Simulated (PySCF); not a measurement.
# C₇H₈N₂: a tour of settings, part 2 of 2

PySCF 2.14.0. Atoms count from 0.

## Step 6: Spin-spin couplings: revPBE/pcSseg-1

What the job is given:

```
{"job": {"kind": "j", "xc": "revPBE", "basis": "pcSseg-1"}, "charge": 0, "multiplicity": 1}
C      3.384655    -0.155621    -0.014431
N      2.024767     0.236271     0.150347
C      1.105218    -0.625338     0.105109
C     -0.297938    -0.259980     0.264216
C     -0.692978     1.059171     0.496915
C     -2.041489     1.331141     0.633644
C     -2.947796     0.285209     0.533284
C     -2.454134    -0.990931     0.299818
N     -1.170708    -1.261855     0.169827
H      3.934492     0.138581     0.881193
H      3.800209     0.404578    -0.853555
H      3.517433    -1.231964    -0.190093
H      1.284459    -1.696320    -0.059109
H      0.060608     1.826634     0.563306
H     -2.384294     2.340175     0.814236
H     -4.009139     0.452293     0.631950
H     -3.120364    -1.840015     0.212895
```

Level: revPBE/pcSseg-1 indirect spin-spin coupling, non-relativistic, gas phase.

The program printed:

```text
coarse grid: 14688 points
cycle   1  E = -380.7731762005  dE =  1.249e+00  |g| = 5.005e-01  |ddm| = 4.086e+00
cycle   2  E = -380.6905130968  dE =  8.266e-02  |g| = 7.748e-01  |ddm| = 1.718e+00
cycle   3  E = -380.8276502840  dE = -1.371e-01  |g| = 2.543e-01  |ddm| = 1.108e+00
cycle   4  E = -380.8418555338  dE = -1.421e-02  |g| = 7.160e-02  |ddm| = 2.696e-01
cycle   5  E = -380.8428477857  dE = -9.923e-04  |g| = 2.996e-02  |ddm| = 9.045e-02
cycle   6  E = -380.8430393344  dE = -1.915e-04  |g| = 7.095e-03  |ddm| = 3.378e-02
cycle   7  E = -380.8430450297  dE = -5.695e-06  |g| = 4.581e-03  |ddm| = 1.131e-02
cycle   8  E = -380.8430510447  dE = -6.015e-06  |g| = 5.149e-04  |ddm| = 5.140e-03
final grid: 143416 points
cycle   9  E = -380.8970276616  dE = -6.266e-05  |g| = 1.224e-02  |ddm| = 6.814e-02
cycle  10  E = -380.8969846420  dE =  4.302e-05  |g| = 1.801e-02  |ddm| = 3.515e-02
cycle  11  E = -380.8970606960  dE = -7.605e-05  |g| = 5.225e-03  |ddm| = 2.223e-02
cycle  12  E = -380.8970673414  dE = -6.645e-06  |g| = 5.541e-04  |ddm| = 4.945e-03
cycle  13  E = -380.8970673705  dE = -2.905e-08  |g| = 4.048e-04  |ddm| = 8.402e-04
cycle  14  E = -380.8970674060  dE = -3.551e-08  |g| = 9.146e-05  |ddm| = 4.730e-04
cycle  15  E = -380.8970674077  dE = -1.740e-09  |g| = 4.244e-05  |ddm| = 1.293e-04
cycle  16  E = -380.8970674082  dE = -4.799e-10  |g| = 1.063e-05  |ddm| = 4.663e-05
converged SCF energy = -380.8970674082

Indirect spin-spin couplings (Hz)
  i      j    bonds     total        FC       PSO       DSO        SD
  0 C    9 H    1    142.292   140.685     0.923     0.685         -
  0 C   10 H    1    142.487   140.885     0.919     0.684         -
  0 C   11 H    1    132.428   130.868     0.838     0.722         -
  0 C   12 H    3     11.569    11.806    -0.226    -0.011         -
  1 N    9 H    2      1.141     0.956     0.125     0.059         -
  1 N   10 H    2      0.998     0.798     0.141     0.059         -
  1 N   11 H    2      0.523     0.248     0.148     0.128         -
  1 N   12 H    2      4.542     3.032     1.291     0.220         -
  1 N   13 H    4      0.465     0.484     0.167    -0.186         -
  1 N   15 H    6      0.334     0.285    -0.047     0.096         -
  2 C    9 H    3      8.936     9.169     0.204    -0.438         -
  2 C   10 H    3      9.092     9.320     0.218    -0.446         -
  2 C   11 H    3      8.117     8.560    -0.534     0.091         -
  2 C   12 H    1    155.622   154.808    -0.320     1.134         -
  2 C   13 H    3      1.158     1.308    -0.221     0.071         -
  2 C   14 H    4      0.860     0.901     0.251    -0.292         -
  2 C   15 H    5      0.895     0.951     0.246    -0.303         -
  2 C   16 H    4     -0.642    -0.610     0.244    -0.276         -
  3 C    9 H    4     -2.324    -2.269     0.154    -0.209         -
  3 C   10 H    4     -2.247    -2.193     0.155    -0.209         -
  3 C   11 H    4     -0.483    -0.461     0.143    -0.165         -
  3 C   12 H    2      7.547     7.946    -0.385    -0.014         -
  3 C   13 H    2     -0.136     1.123    -1.154    -0.106         -
  3 C   14 H    3      5.057     5.172     0.313    -0.428         -
  3 C   15 H    4     -1.433    -1.453     0.428    -0.408         -
  3 C   16 H    3      9.312     9.586     0.276    -0.550         -
  4 C    9 H    5      1.102     1.120     0.095    -0.114         -
  4 C   10 H    5      1.055     1.073     0.096    -0.114         -
  4 C   11 H    5      0.362     0.416     0.152    -0.206         -
  4 C   12 H    3      2.187     2.158     0.447    -0.418         -
  4 C   13 H    1    157.744   156.692     0.042     1.011         -
  4 C   14 H    2     -1.237     0.051    -0.971    -0.317         -
  4 C   15 H    3      4.977     5.117     0.361    -0.501         -
  4 C   16 H    4     -2.094    -2.023     0.391    -0.461         -
  5 C    9 H    6     -0.630    -0.601     0.119    -0.148         -
  5 C   10 H    6     -0.609    -0.580     0.119    -0.147         -
  5 C   12 H    4      0.532     0.594     0.266    -0.328         -
  5 C   13 H    2     -1.354    -0.131    -0.890    -0.332         -
  5 C   14 H    1    153.436   152.259     0.291     0.885         -
  5 C   15 H    2     -1.569    -0.344    -0.868    -0.357         -
  5 C   16 H    3      5.170     5.352     0.337    -0.518         -
  6 C    9 H    7      1.000     1.046     0.115    -0.161         -
  6 C   10 H    7      0.964     1.009     0.115    -0.160         -
  6 C   12 H    5      0.208     0.339     0.138    -0.268         -
  6 C   13 H    3      5.373     5.518     0.349    -0.494         -
  6 C   14 H    2     -1.391    -0.190    -0.856    -0.345         -
  6 C   15 H    1    153.424   152.189     0.345     0.890         -
  6 C   16 H    2      6.000     7.043    -0.700    -0.343         -
  7 C    9 H    6     -0.708    -0.662     0.143    -0.189         -
  7 C   10 H    6     -0.678    -0.632     0.142    -0.188         -
  7 C   12 H    4     -0.432    -0.403     0.228    -0.257         -
  7 C   13 H    4     -1.172    -1.199     0.476    -0.449         -
  7 C   14 H    3      5.348     5.505     0.341    -0.498         -
  7 C   15 H    2      0.797     2.047    -0.951    -0.299         -
  7 C   16 H    1    167.704   166.634     0.069     1.000         -
  8 N    9 H    5     -0.355    -0.399    -0.033     0.078         -
  8 N   10 H    5     -0.363    -0.407    -0.033     0.078         -
  8 N   12 H    3     -0.264    -0.393     0.243    -0.114         -
  8 N   13 H    3     -0.554    -0.658    -0.108     0.211         -
  8 N   14 H    4      0.274     0.269    -0.187     0.191         -
  8 N   15 H    3     -0.986    -1.039    -0.167     0.219         -
  8 N   16 H    2     -8.640    -9.820     1.068     0.112         -
  9 H   10 H    2    -17.427   -17.257     2.432    -2.602         -
  9 H   11 H    2     -9.723    -9.519     2.442    -2.646         -
  9 H   12 H    4     -2.822    -2.542     0.983    -1.263         -
  9 H   13 H    6     -0.469    -0.450     0.079    -0.099         -
  9 H   15 H    8     -0.615    -0.494     0.547    -0.668         -
 10 H   11 H    2     -9.541    -9.336     2.440    -2.645         -
 10 H   12 H    4     -2.753    -2.468     1.014    -1.299         -
 10 H   13 H    6     -0.452    -0.432     0.089    -0.109         -
 10 H   15 H    8     -0.596    -0.475     0.545    -0.666         -
 11 H   12 H    4      0.821     0.556    -1.630     1.895         -
 11 H   13 H    6     -0.165    -0.031     0.759    -0.892         -
 12 H   13 H    4     -0.415    -0.150     1.454    -1.718         -
 12 H   14 H    5      0.487     0.704     1.139    -1.356         -
 12 H   15 H    6     -0.313    -0.106     0.941    -1.148         -
 13 H   14 H    3      6.002     6.212     0.210    -0.420         -
 13 H   15 H    4      0.420     0.743     1.534    -1.858         -
 13 H   16 H    5      0.638     0.962     1.596    -1.920         -
 14 H   15 H    3      5.313     5.548     0.282    -0.517         -
 14 H   16 H    4      1.110     1.434     1.593    -1.916         -
 15 H   16 H    3      2.964     3.155     0.282    -0.473         -
```

It took 53 s on 1 thread of Arm Neoverse N1, shared host; peak memory 0.72 GiB.

This basis has no tight s functions, so the Fermi-contact terms are rough.

Couplings of 1 Hz or more, nine at most for each number of bonds, with means over like pairs (isotopes 13C, 1H, 15N):

```csv
pair,bonds,J (Hz),Fermi contact (Hz),dihedral (°)
C7–H16,1,167.7,166.6,–
C4–H13,1,157.7,156.7,–
C2–H12,1,155.6,154.8,–
C5–H14,1,153.4,152.3,–
C6–H15,1,153.4,152.2,–
C0–H9,1,139.1,137.5,–
H9–H10,2,-12.2,-12.0,–
N8–H16,2,-8.6,-9.8,–
C3–H12,2,7.5,7.9,–
C6–H16,2,6.0,7.0,–
N1–H12,2,4.5,3.0,–
C5–H15,2,-1.6,-0.3,–
C6–H14,2,-1.4,-0.2,–
C5–H13,2,-1.4,-0.1,–
C4–H14,2,-1.2,0.1,–
C0–H12,3,11.6,11.8,0
C3–H16,3,9.3,9.6,180
C2–H9,3,8.7,9.0,–
H13–H14,3,6.0,6.2,0
C6–H13,3,5.4,5.5,180
C7–H14,3,5.3,5.5,180
H14–H15,3,5.3,5.5,0
C5–H16,3,5.2,5.4,-180
C3–H14,3,5.1,5.2,-180
C4–H16,4,-2.1,-2.0,–
C3–H9,4,-1.7,-1.6,–
H9–H12,4,-1.6,-1.5,–
C3–H15,4,-1.4,-1.5,–
C7–H13,4,-1.2,-1.2,–
H14–H16,4,1.1,1.4,–
```

The spin-dipole term was not solved, so all couplings lack that part.

The response was solved for the nuclei of H alone, so couplings that need other nuclei can be missing.

Quadrupole couplings from the field gradients of the same density:

```csv
atom,isotope,eQq/h (MHz),η
N8,14N,-5.183,0.35
N1,14N,-5.128,0.31
```

Joined with the shifts from before (PBE0/pcSseg-1, scaled to CDCl3), the couplings predict the line list below for 400 MHz.

1H NMR δ 8.55 (dd, J = 3.0, 1.1 Hz, 1H), 8.21 (d, J = 6.0 Hz, 1H), 8.17 (q, J = 1.6 Hz, 1H), 7.65 (td, J = 5.7, 1.1 Hz, 1H), 7.05 (dd, J = 5.3, 3.0 Hz, 1H), 3.87 (d, J = 1.6 Hz, 3H).

## Step 7: Comparing the runs: NMR shifts

Shifts (ppm) of some atoms, chosen among heavy atoms and hydrogens apart, with basis size and wall time:

```csv
run,C3,C7,C5,C6,C0,H14,H15,functions,time
PBE0/pcSseg-1,160.5,154.8,141.8,129.3,51.8,8.01,7.37,193,43 s
B3LYP/pcSseg-1 in dichloromethane,161.9,156.7,145.1,132.6,53.1,8.17,7.56,193,53 s
```

## Step 8: Outcome

What follows sums up all 2 parts.

| quantity | value |
| --- | --- |
| 13C shifts against TMS (PBE0/pcSseg-1) | 169.8, 160.5, 154.8, 141.8, 129.3, 127.6, 51.8 ppm |
| 1H shifts against TMS (PBE0/pcSseg-1, means over atoms taken as alike) | 8.95, 8.60, 8.56, 8.01, 7.37, 4.00 ppm |
| 15N shifts against NH3 (PBE0/pcSseg-1) | 387.6, 361.2 ppm |
| lowest singlet (PBE0/def2-SVPD) | 4.17 eV (297 nm), f = 0.001 |
| brightest single state of those computed | state 4, 5.10 eV, f = 0.319 |
| lowest triplet | 3.43 eV |
| largest coupling of the table (revPBE/pcSseg-1) | 1J(C,H) C7–H16, 167.7 Hz |
| range of the shift of C5 | 141.8 to 145.1 ppm |
| property runs in this session | 5, of which 0 failed and 1 gave unsound results |

In words: Single values in the summary come from the first run of each kind that ended normally (PBE0/pcSseg-1; PBE0/def2-SVPD; revPBE/pcSseg-1), which need not be the best level. At PBE0/pcSseg-1: The widest tensor belongs to N1: span 790 ppm, with a paramagnetic part of -449 ppm. NICS(1)zz of -27 ppm above the planar ring from C3 marks a diatropic (aromatic) ring current. The lowest singlet, at 4.17 eV, is HOMO−1→LUMO 0.95 and is dark; of the 6 states computed, the strongest absorption comes from state 4 at 5.10 eV. The lowest triplet lies 0.75 eV below the lowest singlet (triplets in Tamm-Dancoff, singlets in full TDDFT). In the run at revPBE/pcSseg-1, the largest coupling of the table is C7–H16, 167.7 Hz, of which the Fermi-contact term gives 166.6 Hz. Couplings across rotatable bonds belong to this one conformer; where others are populated, the observed values are averages. Among the atoms with a shift in every run: In ppm, C5 moves most: its shift spreads over 3.3 ppm, from 141.8 (PBE0/pcSseg-1) to 145.1 (B3LYP/pcSseg-1 in dichloromethane). Couplings from bases without tight functions are rough.
